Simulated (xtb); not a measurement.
**One shape, several levels: CH6CdSi (CdMe(SiH3))**

Aim: a comparison of 4 runs (GFN-FF, GFN2-xTB, GFN0-xTB, GFN1-xTB) of CH6CdSi (CdMe(SiH3)). 

The calculation is run with xtb 6.7.1.

4 further runs of the same task are left out: 4 set aside as unsound or not needed.

## (1) Starting point

CH6CdSi: 9 atoms, total charge 0, spin state singlet. As SMILES, `[CH3][Cd][SiH3]`. The shape comes from GFN2-xTB, which is rough for such elements, and wasn't checked as a minimum.

Bond lengths: Cd1–C2 2.243 Å, Cd1–Si6 2.595 Å, C2–H3 1.093 Å, C2–H4 1.092 Å, C2–H5 1.092 Å, Si6–H7 1.481 Å, Si6–H8 1.481 Å, Si6–H9 1.481 Å. Some angles: C2–Cd1–Si6 177.7°, Cd1–C2–H3 111.3°, Cd1–C2–H4 112.3°, Cd1–C2–H5 111.8°, Cd1–Si6–H7 115.1°, Cd1–Si6–H8 114.8°, Cd1–Si6–H9 114.8°, H3–C2–H4 107.1°, H3–C2–H5 107.0°, H4–C2–H5 107.1°.

## (2) Energy and forces at GFN-FF (run 1)

.CHRG

```
0
```

.UHF

```
0
```

coord

```
$coord
      0.068578161063      0.063305825175      0.433673248340  cd
     -0.003855041294     -0.034336323684      4.671421877336  c
     -1.904749447317     -0.415475185760      5.381316393313  h
      0.608454017607      1.750831254466      5.504658817467  h
      1.228756618015     -1.508870721469      5.423873025640  h
      0.013681617142      0.041309413084     -4.470317223153  si
      2.439957680333      0.722215530309     -5.687773278944  h
     -1.820392073113      1.807636421772     -5.632536584321  h
     -0.630450429698     -2.426635111154     -5.624335172940  h
$end
```

Command:

```
$ xtb coord --gfnff --grad > coord.out
```

Log:

```text
* xtb version 6.7.1
[...]
         ::                     SUMMARY                     ::
         :::::::::::::::::::::::::::::::::::::::::::::::::::::
         :: total energy              -0.922132912048 Eh    ::
         :: gradient norm              0.024359633795 Eh/a0 ::
         ::.................................................::
         :: bond energy               -0.950037148853 Eh    ::
         :: angle energy               0.006386492971 Eh    ::
         :: torsion energy             0.000000000000 Eh    ::
         :: repulsion energy           0.027982069353 Eh    ::
         :: electrostat energy        -0.003155712881 Eh    ::
         :: dispersion energy         -0.003318105551 Eh    ::
         :: HB energy                  0.000000000000 Eh    ::
         :: XB energy                  0.000000000000 Eh    ::
         :: bonded atm energy          0.000009492913 Eh    ::
         :: external energy            0.000000000000 Eh    ::
         :: add. restraining           0.000000000000 Eh    ::
         :: total charge              -0.000000000000 e     ::
[...]
molecular dipole:
                 x           y           z       tot (Debye)
 q only:        0.004       0.003       0.060       0.153
           -------------------------------------------------
          | TOTAL ENERGY               -0.922132912048 Eh   |
          | GRADIENT NORM               0.024359633795 Eh/α |
           -------------------------------------------------
########################################################################
[WARNING] Runtime exception occurred
-1- gfnff_setup: Could not read topology file.
########################################################################
[...]
```

Standard error:

```text
normal termination of xtb
```

Wall time 0.022 s (1 thread of Intel Xeon 6975P-C (Granite Rapids), shared host).

## (3) Energy and gradient at GFN2-xTB (run 2)

.CHRG is that of step 2.

.UHF is that of step 2.

input.xyz

```xyz
9
start
Cd     0.03629     0.03350     0.22949
C     -0.00204    -0.01817     2.47201
H     -1.00795    -0.21986     2.84767
H      0.32198     0.92650     2.91294
H      0.65023    -0.79846     2.87019
Si     0.00724     0.02186    -2.36559
H      1.29117     0.38218    -3.00984
H     -0.96331     0.95656    -2.98061
H     -0.33362    -1.28412    -2.97627
```

Command:

```
$ xtb --grad --json -- input.xyz | tee run.log
```

Log, shortened:

```text
* xtb version 6.7.1
[...]
          :  # basis functions                  24          :
[...]
          :  # electrons                        16          :
[...]
          :  Hamiltonian                  GFN2-xTB          :
[...]
          :  net charge                          0          :
          :  unpaired electrons                  0          :
[...]
   *** convergence criteria satisfied after 11 iterations ***
[...]
         ::                     SUMMARY                     ::
         :::::::::::::::::::::::::::::::::::::::::::::::::::::
         :: total energy              -7.445886074494 Eh    ::
         :: gradient norm              0.000589437898 Eh/a0 ::
         :: HOMO-LUMO gap              3.678294659240 eV    ::
         ::.................................................::
         :: SCC energy                -7.524169083430 Eh    ::
         :: -> isotropic ES            0.035464530934 Eh    ::
         :: -> anisotropic ES          0.005052565798 Eh    ::
         :: -> anisotropic XC          0.008749126550 Eh    ::
         :: -> dispersion             -0.004176178922 Eh    ::
         :: repulsion energy           0.078283008936 Eh    ::
         :: add. restraining           0.000000000000 Eh    ::
         :: total charge               0.000000000000 e     ::
         :::::::::::::::::::::::::::::::::::::::::::::::::::::
[...]
         8        2.0000           -0.3164312              -8.6105 (HOMO)
         9                         -0.1812564              -4.9322 (LUMO)
[...]
molecular dipole:
                 x           y           z       tot (Debye)
 q only:        0.023       0.022      -0.020
   full:        0.028       0.026       0.190       0.493
molecular quadrupole (traceless):
[...]
          | TOTAL ENERGY               -7.445886074494 Eh   |
          | GRADIENT NORM               0.000589437898 Eh/α |
          | HOMO-LUMO GAP               3.678294659240 eV   |
           -------------------------------------------------
[...]
```

Standard error:

```text
normal termination of xtb
```

It took 0.03 s on 1 thread of Intel Xeon 6975P-C (Granite Rapids), shared host.

Run 3 isn't shown in full; the table further down has it.

## (4) Energy and forces at GFN1-xTB (run 4)

mol.xyz

```xyz
9
CdMe(SiH3)
Cd     0.03629     0.03350     0.22949
C     -0.00204    -0.01817     2.47201
H     -1.00795    -0.21986     2.84767
H      0.32198     0.92650     2.91294
H      0.65023    -0.79846     2.87019
Si     0.00724     0.02186    -2.36559
H      1.29117     0.38218    -3.00984
H     -0.96331     0.95656    -2.98061
H     -0.33362    -1.28412    -2.97627
```

Command:

```
$ xtb --gfn1 --json --grad -P 1 -- mol.xyz | tee mol.out
```

Log:

```text
* xtb version 6.7.1
[...]
[WARNING] Please study the warnings concerning your input carefully
-1- prog_main_parseArguments: The use of '--gfn1' is discouraged, please use '--gfn 1' next time
########################################################################
[...]
          :  # basis functions                  30          :
[...]
          :  # electrons                        16          :
[...]
          :  Hamiltonian                  GFN1-xTB          :
[...]
          :  net charge                          0          :
          :  unpaired electrons                  0          :
[...]
   *** convergence criteria satisfied after 10 iterations ***
[...]
         ::                     SUMMARY                     ::
         :::::::::::::::::::::::::::::::::::::::::::::::::::::
         :: total energy              -8.001607176402 Eh    ::
         :: gradient norm              0.011118838376 Eh/a0 ::
         :: HOMO-LUMO gap              3.527603396893 eV    ::
         ::.................................................::
         :: SCC energy                -8.077256984555 Eh    ::
         :: -> electrostatic           0.010579070630 Eh    ::
         :: repulsion energy           0.077950044866 Eh    ::
         :: dispersion energy         -0.002300236714 Eh    ::
         :: halogen bond corr.         0.000000000000 Eh    ::
         :: add. restraining           0.000000000000 Eh    ::
         :: total charge               0.000000000000 e     ::
         :::::::::::::::::::::::::::::::::::::::::::::::::::::
[...]
         8        2.0000           -0.3608756              -9.8199 (HOMO)
         9                         -0.2312385              -6.2923 (LUMO)
[...]
     #   Z sym  total        # sym  WBO       # sym  WBO       # sym  WBO
 ---------------------------------------------------------------------------
     1  48 Cd   1.516 --     6 Si   0.709     2 C    0.643
     2   6 C    3.869 --     4 H    0.975     5 H    0.974     3 H    0.974
                             1 Cd   0.643     6 Si   0.303
     3   1 H    1.003 --     2 C    0.974
     4   1 H    1.003 --     2 C    0.975
     5   1 H    1.003 --     2 C    0.974
     6  14 Si   3.775 --     7 H    0.921     8 H    0.921     9 H    0.920
                             1 Cd   0.709     2 C    0.303
     7   1 H    0.974 --     6 Si   0.921
     8   1 H    0.974 --     6 Si   0.921
     9   1 H    0.974 --     6 Si   0.920
 ---------------------------------------------------------------------------
[...]
          | TOTAL ENERGY               -8.001607176402 Eh   |
          | GRADIENT NORM               0.011118838376 Eh/α |
          | HOMO-LUMO GAP               3.527603396893 eV   |
           -------------------------------------------------
[...]
```

Standard error:

```text
normal termination of xtb
```

It took 0.03 s on 1 thread of Intel Xeon 6975P-C (Granite Rapids), shared host.

## (5) Overview of the runs

| run | level | energy (Eh) | dipole moment (D) | dispersion energy (kJ/mol) | largest force (eV/Å) | wall time |
| --- | --- | --- | --- | --- | --- | --- |
| 1 | GFN-FF | -0.922133 | 0.15 | -8.71 | 0.792 | 0.022 s |
| 2 | GFN2-xTB | -7.445886 | 0.49 | -10.96 | 0.020 | 0.03 s |
| 3 | GFN0-xTB | -8.154939 | 3.33 | -4.17 | 1.235 | 0.026 s |
| 4 | GFN1-xTB | -8.001607 | 0.86 | -6.04 | 0.318 | 0.03 s |

## (6) What came out

| quantity | value |
| --- | --- |
| run 4: total energy | -8.00161 Eh |
| run 4: dipole moment | 0.86 D |
| run 4: HOMO energy | -9.82 eV |
| run 4: LUMO energy | -6.29 eV |
| run 4: HOMO–LUMO gap | 3.53 eV |
| run 4: dispersion energy | -6.04 kJ/mol |
| run 4: largest force on an atom | 0.318 eV/Å |

**Reading.** The dipole moment (its size) runs from 0.15 D (GFN-FF) to 3.33 D (GFN0-xTB). The two dipoles point in opposite directions. Over runs 2, 3, 4 the HOMO–LUMO gap runs from 3.12 eV (GFN0-xTB) to 3.68 eV (GFN2-xTB). Force-field and semi-empirical energies have zeros of their own, so their totals don't compare. All runs together took 0.11 s, the longest 0.03 s.
